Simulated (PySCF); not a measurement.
# C3H9LaO3: NMR shieldings

Wanted: NMR shieldings for C3H9LaO3 (`C[O][La]([O]C)[O]C`).

Computed with PySCF 2.14.0 and routines of our own; the level stands in each step. Atoms count from 0.

## 1. The starting structure

16 atoms, charge 0, multiplicity 1; geometry from: GFN2-xTB.

## 2. Geometry optimisation at PBE0-D3(BJ)/def2-SVP

Job settings and geometry (Å):

```
{"job": {"xc": "PBE0", "basis": "def2-SVP", "d3": "d3bj", "grid": 1, "maxiter": 30, "shake": 0.03, "kind": "geom"}, "charge": 0, "multiplicity": 1}
La     0.067970    -0.078910     0.012990
O      1.773240     0.860860     0.073860
C      2.718830     0.247740     0.810940
H      3.158160     0.892540     1.687650
H      3.675040     0.078330     0.192620
H      2.424840    -0.721440     1.209330
O     -1.443060     0.824280    -1.037950
C     -1.159640     2.038150    -1.720640
H     -0.155850     2.360330    -1.493590
H     -1.880880     2.814080    -1.310840
H     -1.407350     1.892230    -2.761380
O     -0.286310    -1.715760     0.975110
C     -1.660580    -2.244220     0.841370
H     -2.078190    -2.344580     1.894290
H     -1.534180    -3.322580     0.443360
H     -2.246420    -1.614990     0.249320
```

Started as:

```sh
OMP_NUM_THREADS=1 python heavy_run.py task.json out
```

This one command runs all jobs of the session in turn.

Standard output:

```text
step   0  E = -376.35761463  max force = 0.143763
step   1  E = -376.44458241  max force = 0.058580
step   2  E = -376.46292891  max force = 0.025929
step   3  E = -376.46795584  max force = 0.005509
step   4  E = -376.46865342  max force = 0.003789
step   5  E = -376.46956297  max force = 0.006102
step   6  E = -376.47117747  max force = 0.012458
step   7  E = -376.47500655  max force = 0.020798
step   8  E = -376.47961742  max force = 0.013101
step   9  E = -376.48161711  max force = 0.008316
step  10  E = -376.48257594  max force = 0.005467
step  11  E = -376.48348620  max force = 0.005692
step  12  E = -376.48408582  max force = 0.005246
step  13  E = -376.48454089  max force = 0.004173
step  14  E = -376.48474176  max force = 0.002038
step  15  E = -376.48491027  max force = 0.002058
step  16  E = -376.48517542  max force = 0.003584
step  17  E = -376.48524608  max force = 0.003841
step  18  E = -376.48533497  max force = 0.002515
step  19  E = -376.48543679  max force = 0.001793
step  20  E = -376.48553769  max force = 0.004022
step  21  E = -376.48576687  max force = 0.006489
step  22  E = -376.48594144  max force = 0.004145
step  23  E = -376.48602384  max force = 0.000767
step  24  E = -376.48604215  max force = 0.000433
step  25  E = -376.48604732  max force = 0.000248
optimisation converged
```

It took 6.4 min on 1 thread of Arm Neoverse V2, shared host; peak memory 0.61 GiB.

Step by step:

| step | energy from step 0 (eV) | largest force component (eV/Å) |
| --- | --- | --- |
| 0 | 0.0000 | 7.3926 |
| 1 | -2.3665 | 3.0123 |
| 2 | -2.8657 | 1.3333 |
| 3 | -3.0025 | 0.2833 |
| 4 | -3.0215 | 0.1948 |
| 5 | -3.0463 | 0.3138 |
| 6 | -3.0902 | 0.6406 |
| 7 | -3.1944 | 1.0695 |
| 8 | -3.3199 | 0.6737 |
| 9 | -3.3743 | 0.4276 |
| 10 | -3.4004 | 0.2811 |
| 11 | -3.4251 | 0.2927 |
| 12 | -3.4415 | 0.2698 |
| 13 | -3.4538 | 0.2146 |
| 14 | -3.4593 | 0.1048 |
| 15 | -3.4639 | 0.1058 |
| 16 | -3.4711 | 0.1843 |
| 17 | -3.4730 | 0.1975 |
| 18 | -3.4754 | 0.1293 |
| 19 | -3.4782 | 0.0922 |
| 20 | -3.4810 | 0.2068 |
| 21 | -3.4872 | 0.3337 |
| 22 | -3.4920 | 0.2131 |
| 23 | -3.4942 | 0.0394 |
| 24 | -3.4947 | 0.0223 |
| 25 | -3.4948 | 0.0128 |

Distances of close pairs at the start and the end, largest changes first:

| bond | before (Å) | after (Å) | change (Å) |
| --- | --- | --- | --- |
| La0–H5 | 2.720 | 4.073 | +1.353 |
| La0–H15 | 2.788 | 4.067 | +1.280 |
| La0–H8 | 2.876 | 4.071 | +1.196 |
| La0–C2 | 2.788 | 3.553 | +0.766 |
| La0–C12 | 2.892 | 3.551 | +0.659 |
| La0–C7 | 2.999 | 3.552 | +0.553 |
| La0–O11 | 1.931 | 2.184 | +0.253 |
| La0–O1 | 1.948 | 2.184 | +0.236 |

The next job starts from the end point, and lists it.

| at the end point | value |
| --- | --- |
| point group (found at 0.08 Å tolerance) | C1 |
| rotational constants (GHz, main isotopes) | 1.179, 1.169, 0.668 |
| dipole moment (D) | 2.76 |

## 3. NMR shieldings: PBE0/pcSseg-1 La:us-x2c-TZVPall-2c, spin–orbit

Job settings and geometry (Å):

```
{"job": {"kind": "hnmr", "xc": "PBE0", "basis": {"default": "pcSseg-1", "La": "us-x2c-TZVPall-2c"}, "rel": "so"}, "charge": 0, "multiplicity": 1}
La     0.236649    -0.505895    -0.865590
O      2.149201     0.095291     0.001451
C      3.256875     0.485143     0.722513
H      3.077840     1.417112     1.295935
H      4.130281     0.681858     0.068000
H      3.575851    -0.284037     1.455395
O     -0.988688     1.176510    -1.526328
C     -1.723189     2.318775    -1.757789
H     -1.086501     3.225167    -1.816063
H     -2.472244     2.505313    -0.961749
H     -2.285589     2.264134    -2.711977
O     -0.859132    -1.952194     0.350647
C     -1.594466    -2.694021     1.248719
H     -1.227751    -2.579901     2.289069
H     -1.557117    -3.778488     1.019492
H     -2.666399    -2.408708     1.254715
```

With the program's defaults for keys left out, this is: PBE0/pcSseg-1 La:us-x2c-TZVPall-2c GIAO NMR shielding, X2C with spin-orbit coupling, screened-nuclear two-electron part, Gaussian nuclei, gas phase.

Standard output:

```text
spin-free SCF
coarse grid: 62384 points
cycle   1  E = -8837.2098971521  dE =  8.404e-02  |g| = 1.442e+00  |ddm| = 4.263e+00
cycle   2  E = -8835.4800763233  dE =  1.730e+00  |g| = 3.195e+00  |ddm| = 3.049e+00
cycle   3  E = -8837.5783010213  dE = -2.098e+00  |g| = 3.016e-01  |ddm| = 2.328e+00
cycle   4  E = -8837.5955715359  dE = -1.727e-02  |g| = 1.267e-01  |ddm| = 4.802e-01
cycle   5  E = -8837.5976720619  dE = -2.101e-03  |g| = 2.402e-02  |ddm| = 1.097e-01
cycle   6  E = -8837.5977887026  dE = -1.166e-04  |g| = 7.611e-03  |ddm| = 2.512e-02
cycle   7  E = -8837.5978008886  dE = -1.219e-05  |g| = 1.310e-03  |ddm| = 5.436e-03
cycle   8  E = -8837.5978010979  dE = -2.093e-07  |g| = 9.196e-04  |ddm| = 1.572e-03
final grid: 131552 points
cycle   9  E = -8837.6012522532  dE = -4.050e-06  |g| = 2.322e-03  |ddm| = 3.731e-03
cycle  10  E = -8837.6012505807  dE =  1.673e-06  |g| = 3.545e-03  |ddm| = 3.137e-03
cycle  11  E = -8837.6012527940  dE = -2.213e-06  |g| = 5.028e-04  |ddm| = 2.365e-03
cycle  12  E = -8837.6012528384  dE = -4.434e-08  |g| = 7.019e-05  |ddm| = 3.058e-04
cycle  13  E = -8837.6012528387  dE = -3.311e-10  |g| = 1.036e-05  |ddm| = 5.112e-05
converged SCF energy = -8837.6012528387
two-component SCF
cycle   1  E = -8836.1325624854  dE = -8.836e+03  |FDS-SDF| = 1.072e+02
cycle   2  E = -8839.6056612026  dE = -3.473e+00  |FDS-SDF| = 5.132e-01
cycle   3  E = -8839.6064554934  dE = -7.943e-04  |FDS-SDF| = 1.730e-02
cycle   4  E = -8839.6064603083  dE = -4.815e-06  |FDS-SDF| = 8.065e-03
cycle   5  E = -8839.6064617254  dE = -1.417e-06  |FDS-SDF| = 1.832e-03
cycle   6  E = -8839.6064620328  dE = -3.074e-07  |FDS-SDF| = 9.875e-04
cycle   7  E = -8839.6064622100  dE = -1.772e-07  |FDS-SDF| = 1.085e-04
cycle   8  E = -8839.6064622122  dE = -2.210e-09  |FDS-SDF| = 3.340e-05
converged, E = -8839.6064622122

Field gradients (au) and densities at the nuclei (bohr^-3)
atom        Vxx        Vyy        Vzz        centre      nuclear mean
  0 La    -1.7497    -1.7812     3.5309     335787.142     328399.455
  1 O     -0.6941    -0.9110     1.6051        282.230        282.229
  2 C     -0.1454    -0.1484     0.2938        114.366        114.366
  3 H     -0.1282    -0.1461     0.2743          0.389          0.389
  4 H     -0.1284    -0.1460     0.2744          0.389          0.389
  5 H     -0.1280    -0.1455     0.2735          0.389          0.389
  6 O     -0.6918    -0.9127     1.6045        282.229        282.229
  7 C     -0.1452    -0.1484     0.2936        114.366        114.366
  8 H     -0.1281    -0.1455     0.2736          0.389          0.389
  9 H     -0.1282    -0.1460     0.2742          0.389          0.389
 10 H     -0.1285    -0.1461     0.2746          0.389          0.389
 11 O     -0.6908    -0.9130     1.6038        282.229        282.229
 12 C     -0.1448    -0.1486     0.2933        114.366        114.366
 13 H     -0.1281    -0.1459     0.2740          0.389          0.389
 14 H     -0.1284    -0.1460     0.2744          0.389          0.389
 15 H     -0.1280    -0.1454     0.2734          0.389          0.389
without picture change
  0 La                           3.7165                    762030.352

Core orbital energies (eV)
atom   shell        mean    spread
  0 La 1s       -38772.610   0.000
  0 La 2s        -6197.397   0.000
  0 La 3s        -1335.480   0.000
  0 La 4s         -272.787   0.000
  0 La 5s          -39.551   0.000
  0 La 2p1/2     -5840.631   0.000
  0 La 2p3/2     -5428.241   0.008
  0 La 3p1/2     -1185.022   0.000
  0 La 3p3/2     -1103.894   0.031
  0 La 4p1/2      -216.800   0.000
  0 La 4p3/2      -199.496   0.035
  0 La 5p1/2       -24.236   0.000
  0 La 5p3/2       -21.922   0.317
  0 La 3d3/2      -841.191   0.026
  0 La 3d5/2      -824.037   0.034
  0 La 4d3/2      -107.170   0.038
  0 La 4d5/2      -104.159   0.050

Shielding tensors (ppm)
atom      isotropic    diamagn.    paramagn.     s11        s22        s33       span
  0 La     6189.91     5563.27      626.64    5681.91    6440.05    6447.77     765.86
  1 O       139.95      406.80     -266.86       2.02      83.36     334.47     332.45
  2 C       122.87      236.76     -113.89      90.56      93.64     184.40      93.84
  3 H        27.12       28.09       -0.97      23.23      24.72      33.41      10.18
  4 H        27.45       26.27        1.18      23.37      24.84      34.14      10.77
  5 H        27.18       27.33       -0.15      23.29      24.77      33.47      10.19
  6 O       139.57      406.83     -267.26       2.48      82.07     334.16     331.68
  7 C       122.88      236.78     -113.90      90.51      93.71     184.41      93.90
  8 H        27.18       27.41       -0.23      23.28      24.77      33.47      10.19
  9 H        27.12       28.06       -0.94      23.24      24.72      33.41      10.17
 10 H        27.46       26.23        1.23      23.37      24.84      34.16      10.79
 11 O       139.45      406.83     -267.38       3.51      78.90     335.93     332.42
 12 C       122.89      236.84     -113.95      90.42      93.83     184.42      94.00
 13 H        27.12       28.01       -0.89      23.24      24.73      33.39      10.15
 14 H        27.47       26.19        1.27      23.36      24.85      34.19      10.82
 15 H        27.16       27.54       -0.39      23.27      24.76      33.45      10.17
```

It took 6.2 min on 1 thread of Arm Neoverse V2, shared host; peak memory 1.8 GiB.

From this job:

| quantity | value |
| --- | --- |
| energy from spin-orbit coupling | -2.0052 Eh |

## 4. NMR shieldings: PBE0/pcSseg-1 La:us-x2c-TZVPall-2c, spin-free

The job, as its differences from that of step 3:

```diff
@@ -1,2 +1,2 @@
-{"job": {"kind": "hnmr", "xc": "PBE0", "basis": {"default": "pcSseg-1", "La": "us-x2c-TZVPall-2c"}, "rel": "so"}, "charge": 0, "multiplicity": 1}
+{"job": {"kind": "hnmr", "xc": "PBE0", "basis": {"default": "pcSseg-1", "La": "us-x2c-TZVPall-2c"}, "rel": "sf"}, "charge": 0, "multiplicity": 1}
 La     0.236649    -0.505895    -0.865590
```

Level: PBE0/pcSseg-1 La:us-x2c-TZVPall-2c GIAO NMR shielding, spin-free X2C, Gaussian nuclei, gas phase.

Standard output:

```text
spin-free SCF
coarse grid: 62384 points
cycle   1  E = -8837.2098971521  dE =  8.404e-02  |g| = 1.442e+00  |ddm| = 4.263e+00
cycle   2  E = -8835.4800763233  dE =  1.730e+00  |g| = 3.195e+00  |ddm| = 3.049e+00
cycle   3  E = -8837.5783010213  dE = -2.098e+00  |g| = 3.016e-01  |ddm| = 2.328e+00
cycle   4  E = -8837.5955715359  dE = -1.727e-02  |g| = 1.267e-01  |ddm| = 4.802e-01
cycle   5  E = -8837.5976720619  dE = -2.101e-03  |g| = 2.402e-02  |ddm| = 1.097e-01
cycle   6  E = -8837.5977887026  dE = -1.166e-04  |g| = 7.611e-03  |ddm| = 2.512e-02
cycle   7  E = -8837.5978008886  dE = -1.219e-05  |g| = 1.310e-03  |ddm| = 5.436e-03
cycle   8  E = -8837.5978010979  dE = -2.093e-07  |g| = 9.196e-04  |ddm| = 1.572e-03
final grid: 131552 points
cycle   9  E = -8837.6012522532  dE = -4.050e-06  |g| = 2.322e-03  |ddm| = 3.731e-03
cycle  10  E = -8837.6012505807  dE =  1.673e-06  |g| = 3.545e-03  |ddm| = 3.137e-03
cycle  11  E = -8837.6012527940  dE = -2.213e-06  |g| = 5.028e-04  |ddm| = 2.365e-03
cycle  12  E = -8837.6012528384  dE = -4.434e-08  |g| = 7.019e-05  |ddm| = 3.058e-04
cycle  13  E = -8837.6012528387  dE = -3.311e-10  |g| = 1.036e-05  |ddm| = 5.112e-05
converged SCF energy = -8837.6012528387
check of the scalar solution
cycle   1  E = -8837.6012528388  dE = -8.838e+03  |FDS-SDF| = 1.036e-05
cycle   2  E = -8837.6012528387  dE =  1.291e-10  |FDS-SDF| = 1.167e-05
converged, E = -8837.6012528387

Field gradients (au) and densities at the nuclei (bohr^-3)
atom        Vxx        Vyy        Vzz        centre      nuclear mean
  0 La    -1.7300    -1.7612     3.4913     335215.726     327831.345
  1 O     -0.6939    -0.9108     1.6047        282.230        282.230
  2 C     -0.1452    -0.1483     0.2935        114.366        114.366
  3 H     -0.1282    -0.1461     0.2743          0.389          0.389
  4 H     -0.1284    -0.1460     0.2744          0.389          0.389
  5 H     -0.1280    -0.1455     0.2735          0.389          0.389
  6 O     -0.6915    -0.9125     1.6041        282.230        282.229
  7 C     -0.1450    -0.1483     0.2934        114.366        114.366
  8 H     -0.1281    -0.1455     0.2736          0.389          0.389
  9 H     -0.1282    -0.1460     0.2742          0.389          0.389
 10 H     -0.1285    -0.1461     0.2746          0.389          0.389
 11 O     -0.6905    -0.9128     1.6033        282.230        282.229
 12 C     -0.1447    -0.1485     0.2931        114.366        114.366
 13 H     -0.1281    -0.1459     0.2740          0.389          0.389
 14 H     -0.1284    -0.1460     0.2744          0.389          0.389
 15 H     -0.1280    -0.1454     0.2735          0.389          0.389
without picture change
  0 La                           3.7306                    762069.126

Core orbital energies (eV)
atom   shell        mean    spread
  0 La 1s       -38775.422   0.000
  0 La 2s        -6198.014   0.000
  0 La 3s        -1335.662   0.000
  0 La 4s         -272.833   0.000
  0 La 5s          -39.555   0.000
  0 La 2p        -5559.080   0.013
  0 La 3p        -1129.750   0.047
  0 La 4p         -205.012   0.053
  0 La 5p          -22.642   0.367
  0 La 3d         -830.972   0.038
  0 La 4d         -105.375   0.057

Shielding tensors (ppm)
atom      isotropic    diamagn.    paramagn.     s11        s22        s33       span
  0 La     4861.39     6130.17    -1268.78    4376.73    5100.22    5107.23     730.50
  1 O       155.04      406.47     -251.43      23.84     107.03     334.25     310.42
  2 C       123.27      236.48     -113.21      91.07      94.54     184.20      93.13
  3 H        27.22       28.09       -0.86      23.44      24.79      33.44      10.00
  4 H        27.53       26.26        1.26      23.56      24.89      34.14      10.58
  5 H        27.20       27.33       -0.13      23.33      24.80      33.46      10.12
  6 O       154.66      406.50     -251.84      24.32     105.65     334.01     309.68
  7 C       123.28      236.50     -113.22      91.01      94.61     184.21      93.20
  8 H        27.20       27.40       -0.21      23.34      24.80      33.45      10.12
  9 H        27.21       28.05       -0.84      23.42      24.79      33.43      10.00
 10 H        27.54       26.22        1.32      23.58      24.90      34.16      10.58
 11 O       154.53      406.50     -251.96      25.36     102.39     335.84     310.48
 12 C       123.30      236.56     -113.26      90.92      94.74     184.22      93.30
 13 H        27.19       28.00       -0.81      23.39      24.80      33.40      10.01
 14 H        27.56       26.19        1.37      23.60      24.90      34.19      10.58
 15 H        27.19       27.54       -0.36      23.34      24.79      33.42      10.09
```

It took 2 min on 1 thread of Arm Neoverse V2, shared host; peak memory 1.4 GiB.

## 5. Shieldings side by side

| run | La0 | O1 | O6 | O11 | C12 | C2 | C7 | time |
| --- | --- | --- | --- | --- | --- | --- | --- | --- |
| step 3, PBE0/pcSseg-1 La:us-x2c-TZVPall-2c, spin–orbit | 6189.9 | 139.9 | 139.6 | 139.4 | 122.9 | 122.9 | 122.9 | 6.2 min |
| step 4, PBE0/pcSseg-1 La:us-x2c-TZVPall-2c, spin-free | 4861.4 | 155.0 | 154.7 | 154.5 | 123.3 | 123.3 | 123.3 | 2 min |

## 6. Outcome

```
                                                                                quantity                                                                         value
                                                                             point group                                                                            C1
                                                    rotational constants (main isotopes)                                                          1.18, 1.17, 0.67 GHz
energy from spin-orbit coupling (step 3, PBE0/pcSseg-1 La:us-x2c-TZVPall-2c, spin–orbit)                                                                    -2.0052 Eh
                     shieldings (step 3, PBE0/pcSseg-1 La:us-x2c-TZVPall-2c, spin–orbit)  La0 6189.9, O1 139.9, C2 122.9, O6 139.6, C7 122.9, O11 139.4, C12 122.9 ppm
                      shieldings (step 4, PBE0/pcSseg-1 La:us-x2c-TZVPall-2c, spin-free)  La0 4861.4, O1 155.0, C2 123.3, O6 154.7, C7 123.3, O11 154.5, C12 123.3 ppm
```

The start was shaken at random, so part of the energy gained undoes that. Over 25 steps the energy fell by 3.495 eV; of the close pairs, La0–H5 changed most, 2.720 to 4.073 Å. A contracted two-component basis is stiff near heavy nuclei, so the absolute shieldings of the heavy atoms from it are rough. In step 3, La0 has the widest tensor, 766 ppm. La0 moves most between the runs, by 1329 ppm; the labels say what changes from run to run.
